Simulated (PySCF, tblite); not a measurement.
**C3H8Ge2: geometry, infrared bands and NMR shifts**

Aim: predict the infrared bands and NMR shifts of C3H8Ge2 (`C=[C]1[GeH2][CH2][GeH2]1`).

The runs use tblite 0.8.0 and PySCF 2.14.0, with density-fitted response routines of our own; the level of theory stands in each step. All values are computed, except where a source is named. Atoms count from 0, in the outputs and in this text.

## Step 1: The molecule as given

13 atoms, charge 0, multiplicity 1; geometry from: force field or distance geometry start.

Bonds of the start (Å): C0–C1 1.32, C1–Ge2 1.97, Ge2–C3 1.90, C3–Ge4 1.91, Ge4–C1 1.96, C0–H5 1.10, C0–H6 1.09, Ge2–H7 1.55, Ge2–H8 1.55, C3–H9 1.10, C3–H10 1.12, Ge4–H11 1.55, Ge4–H12 1.55.

## Step 2: Geometry optimisation with GFN2-xTB

Job settings and geometry (Å):

```
{"job": {"kind": "relax", "xc": "GFN2-xTB", "basis": "xTB"}, "charge": 0, "multiplicity": 1}
C     -1.268000     1.830500     0.540800
C     -0.543800     0.778000     0.217800
Ge     1.381600     0.416500     0.019000
C      0.967900    -1.385200    -0.423000
Ge    -0.905200    -1.096500    -0.211600
H     -2.361600     1.747600     0.587200
H     -0.798700     2.787600     0.746500
H      1.973800     1.203000    -1.180800
H      2.136300     0.554900     1.360800
H      1.240800    -1.647400    -1.454100
H      1.358100    -2.101700     0.343100
H     -1.510200    -1.865800     0.986400
H     -1.675300    -1.221000    -1.549900
```

Command:

```console
$ OMP_NUM_THREADS=1 python probes_run.py task.json out
```

The driver reads the jobs from task.json and runs them one after another.

The log of the run:

```text
step      E/eV     max force
  0    -387.47311    2.165
  1    -387.62899    0.818
  2    -387.67877    0.566
  3    -387.71267    0.525
  4    -387.73983    0.567
  5    -387.77031    0.457
  6    -387.79348    0.553
  7    -387.80963    0.421
  8    -387.82217    0.361
  9    -387.83278    0.332
 10    -387.83904    0.170
 11    -387.84139    0.118
 12    -387.84275    0.105
 13    -387.84389    0.133
 14    -387.84494    0.109
 15    -387.84585    0.085
 16    -387.84644    0.060
 17    -387.84672    0.038
 18    -387.84684    0.022
 19    -387.84690    0.020
 20    -387.84694    0.014
 21    -387.84695    0.009
```

The steps of the relaxation:

| step | energy from step 0 (eV) | largest force (eV/Å) |
| --- | --- | --- |
| 0 | 0.0000 | 2.1646 |
| 1 | -0.1559 | 0.8183 |
| 2 | -0.2057 | 0.5657 |
| 3 | -0.2396 | 0.5254 |
| 4 | -0.2667 | 0.5669 |
| 5 | -0.2972 | 0.4574 |
| 6 | -0.3204 | 0.5529 |
| 7 | -0.3365 | 0.4214 |
| 8 | -0.3491 | 0.3615 |
| 9 | -0.3597 | 0.3318 |
| 10 | -0.3659 | 0.1699 |
| 11 | -0.3683 | 0.1179 |
| 12 | -0.3696 | 0.1047 |
| 13 | -0.3708 | 0.1329 |
| 14 | -0.3718 | 0.1094 |
| 15 | -0.3727 | 0.0850 |
| 16 | -0.3733 | 0.0596 |
| 17 | -0.3736 | 0.0379 |
| 18 | -0.3737 | 0.0218 |
| 19 | -0.3738 | 0.0204 |
| 20 | -0.3738 | 0.0144 |
| 21 | -0.3738 | 0.0092 |

Close pairs (by a distance rule), those that changed most:

| bond | before (Å) | after (Å) | change (Å) |
| --- | --- | --- | --- |
| Ge2–C3 | 1.901 | 1.999 | +0.098 |
| C3–Ge4 | 1.907 | 1.998 | +0.091 |
| Ge2–H7 | 1.552 | 1.513 | -0.039 |
| Ge4–H12 | 1.549 | 1.513 | -0.036 |
| Ge4–H11 | 1.547 | 1.513 | -0.033 |
| Ge2–H8 | 1.546 | 1.513 | -0.032 |
| C3–H10 | 1.119 | 1.088 | -0.032 |
| C1–Ge4 | 1.957 | 1.978 | +0.022 |

The end geometry stands in the next job.

## Step 3: Harmonic vibrations with GFN2-xTB

Job settings and geometry (Å):

```
{"job": {"kind": "ir", "xc": "GFN2-xTB", "basis": "xTB"}, "charge": 0, "multiplicity": 1}
C     -1.270934     1.828456     0.537671
C     -0.537418     0.773539     0.227783
Ge     1.409277     0.481137     0.029697
C      0.985718    -1.418791    -0.423032
Ge    -0.976590    -1.104162    -0.214107
H     -2.350335     1.780539     0.595120
H     -0.829288     2.793042     0.750039
H      2.094382     1.273593    -1.062629
H      2.242316     0.680177     1.277506
H      1.286817    -1.718443    -1.424183
H      1.398518    -2.146843     0.271482
H     -1.650672    -1.905198     0.878822
H     -1.806179    -1.316561    -1.461897
```

The log of the run:

```text
mode    cm-1     km/mol
  1      38.0      0.82
  2     210.6      0.00
  3     223.3      0.79
  4     244.1      0.01
  5     327.5      0.00
  6     396.0     41.41
  7     439.4      0.74
  8     487.2      4.90
  9     493.9      0.01
 10     556.5    113.66
 11     558.7     39.35
 12     594.4     22.52
 13     602.6      4.27
 14     678.1     87.78
 15     682.1      0.06
 16     689.6    564.13
 17     812.2    564.65
 18     830.1      2.09
 19     916.5     26.40
 20     932.1      0.00
 21    1035.2     29.82
 22    1061.5      0.12
 23    1406.1      0.39
 24    1428.8      1.86
 25    1665.9     13.68
 26    1850.2    793.29
 27    1857.5      4.20
 28    1932.5      1.34
 29    1936.8   1153.49
 30    2983.0     36.09
 31    2991.4     15.91
 32    3031.5     48.68
 33    3048.6     42.25
```

Which atoms move in the most intense modes:

| cm⁻¹ | km/mol | atoms |
| --- | --- | --- |
| 556 | 113.7 | C1 29 %, H7 15 %, H11 14 %, H12 13 % |
| 678 | 87.8 | C3 29 %, H9 20 %, H10 20 % |
| 690 | 564.1 | H8 18 %, H11 18 %, H12 17 %, H7 17 % |
| 812 | 564.6 | H8 24 %, H7 24 %, H12 24 %, H11 24 % |
| 1850 | 793.3 | H7 26 %, H8 26 %, H11 24 %, H12 23 % |
| 1937 | 1153.5 | H12 26 %, H11 26 %, H8 23 %, H7 23 % |
| 3032 | 48.7 | H5 49 %, H6 47 % |
| 3049 | 42.2 | H6 46 %, H5 44 % |

## Step 4: NMR shieldings: PBE0/pcSseg-1

The job, as its differences from that of step 3:

```diff
@@ -1,2 +1,2 @@
-{"job": {"kind": "ir", "xc": "GFN2-xTB", "basis": "xTB"}, "charge": 0, "multiplicity": 1}
+{"job": {"kind": "nmr", "xc": "PBE0", "basis": "pcSseg-1"}, "charge": 0, "multiplicity": 1}
 C     -1.270934     1.828456     0.537671
```

With the program's defaults for keys left out, this is: GIAO PBE0/pcSseg-1 NMR shielding, non-relativistic, gas phase.

The log of the run:

```text
coarse grid: 50152 points
cycle   1  E = -4271.8414009496  dE = -9.479e-01  |g| = 1.245e+00  |ddm| = 3.573e+00
cycle   2  E = -4271.7627606537  dE =  7.864e-02  |g| = 1.310e+00  |ddm| = 1.294e+00
cycle   3  E = -4271.9563795156  dE = -1.936e-01  |g| = 1.465e-01  |ddm| = 8.960e-01
cycle   4  E = -4271.9600883313  dE = -3.709e-03  |g| = 7.172e-02  |ddm| = 1.720e-01
cycle   5  E = -4271.9613092390  dE = -1.221e-03  |g| = 1.502e-02  |ddm| = 6.934e-02
cycle   6  E = -4271.9613685659  dE = -5.933e-05  |g| = 3.804e-03  |ddm| = 1.515e-02
cycle   7  E = -4271.9613716727  dE = -3.107e-06  |g| = 8.813e-04  |ddm| = 3.398e-03
final grid: 102680 points
cycle   8  E = -4271.9613326988  dE =  1.601e-07  |g| = 1.242e-03  |ddm| = 2.498e-03
cycle   9  E = -4271.9613322784  dE =  4.204e-07  |g| = 1.811e-03  |ddm| = 3.113e-03
cycle  10  E = -4271.9613330974  dE = -8.191e-07  |g| = 8.056e-05  |ddm| = 1.814e-03
cycle  11  E = -4271.9613330992  dE = -1.786e-09  |g| = 3.156e-05  |ddm| = 1.200e-04
cycle  12  E = -4271.9613330994  dE = -1.601e-10  |g| = 4.647e-06  |ddm| = 2.048e-05
converged SCF energy = -4271.9613330994

GIAO shielding tensors (ppm)
atom      isotropic    diamagn.    paramagn.     s11        s22        s33       span
  0 C       34.448     251.472    -217.024    -85.505     37.066    151.782    237.287
  1 C       17.941     265.152    -247.211    -60.827     -0.120    114.770    175.597
  2 Ge    1441.349    2754.648   -1313.299   1275.855   1424.195   1623.998    348.143
  3 C      191.019     253.324     -62.304    170.837    197.767    204.453     33.616
  4 Ge    1441.305    2754.656   -1313.351   1275.862   1424.026   1624.028    348.166
  5 H       24.981      30.019      -5.038     20.882     23.799     30.261      9.379
  6 H       24.981      30.018      -5.037     20.884     23.802     30.258      9.374
  7 H       26.577      28.918      -2.342     20.627     21.369     37.733     17.106
  8 H       26.577      28.921      -2.343     20.635     21.372     37.724     17.089
  9 H       30.746      29.954       0.792     25.748     27.267     39.221     13.473
 10 H       30.749      29.954       0.795     25.749     27.265     39.233     13.483
 11 H       26.578      28.923      -2.346     20.635     21.371     37.726     17.091
 12 H       26.580      28.926      -2.346     20.632     21.372     37.735     17.103
```

Wall time 23 s (1 thread of Arm Neoverse V1, shared host); peak memory 0.77 GiB.

The references, computed at this level on geometries of the same kind, shield at (ppm): 1H TMS 31.72, 13C TMS 186.9, 73Ge GeMe4 1331. Their shielding less the atom's gives the shift. The references are single molecules in the gas phase. Atoms listed in one row are averaged.

| atoms | environment | σ (ppm) | δ (ppm) |
| --- | --- | --- | --- |
| C1 | fully substituted alkene carbon | 17.9 | 169.0 |
| C0 | terminal =CH2 carbon | 34.4 | 152.5 |
| C3 | sp3 CH2 bonded to 2 Ge | 191.0 | -4.1 |
| H5, H6 | hydrogen on a terminal =CH2 carbon | 24.98 | 6.74 |
| H7, H8, H11, H12 | hydrogen on a germanium bonded to 2 C, in a 4-membered ring | 26.58 | 5.14 |
| H9, H10 | hydrogen on an sp3 CH2 bonded to 2 Ge | 30.75 | 0.97 |
| Ge2, Ge4 | germanium bonded to 2 C, 2 H, in a 4-membered ring | 1441 | -110 |

The run also stored atomic charges by several schemes (e):

| atoms | Mulliken | IAO | Hirshfeld | ESP fit |
| --- | --- | --- | --- | --- |
| C0 | -0.06 | -0.27 | -0.09 | -0.45 |
| C1 | -0.80 | -0.45 | -0.17 | -0.17 |
| Ge2, Ge4 | 0.55 | 0.61 | 0.32 | 0.46 |
| C3 | -0.71 | -0.76 | -0.24 | -0.63 |

Mayer bond orders: C0–C1 2.01, C1–Ge2 0.82, Ge2–C3 0.93, C3–Ge4 0.93, Ge4–C1 0.82.

Ring of atoms C1, Ge2, C3, Ge4: NICS(0) 1.7, NICS(1) -0.5, NICS(1)zz 5.2 ppm (means of both faces).

## Step 5: Summary of results

```
                                                                  quantity                   value
                                 strongest single infrared mode (GFN2-xTB)  1937 cm⁻¹, 1153 km/mol
                                              zero-point energy (GFN2-xTB)           52.8 kcal/mol
                                    13C shifts against TMS (PBE0/pcSseg-1)  169.0, 152.5, -4.1 ppm
    1H shifts against TMS (PBE0/pcSseg-1, means over atoms taken as alike)    6.74, 5.14, 0.97 ppm
73Ge shifts against GeMe4 (PBE0/pcSseg-1, means over atoms taken as alike)                -110 ppm
```

What this shows: Relaxing lowered the energy by 0.374 eV in 21 steps; the close pair that moved most is Ge2–C3, from 1.901 to 1.999 Å. No mode is imaginary among the 33: a minimum at this level. The strongest single mode, at 1937 cm⁻¹, has its largest shares on H12, H11, H8 and H7 (the list is cut at 4 atoms). Unscaled tight-binding wavenumbers are off by several per cent, some by more. Its intensities can rank the bands wrongly. The most deshielded hydrogen is H5, H6 (mean) (hydrogen on a terminal =CH2 carbon), at 6.74 ppm: attached to an sp2 carbon and in the plane of the double bond. At PBE0/pcSseg-1: Shielding is most anisotropic at Ge2, Ge4 (span 348 ppm, paramagnetic term -1313 ppm). Spin-orbit coupling is left out, which matters for shieldings and couplings at and beside the heavy atoms.
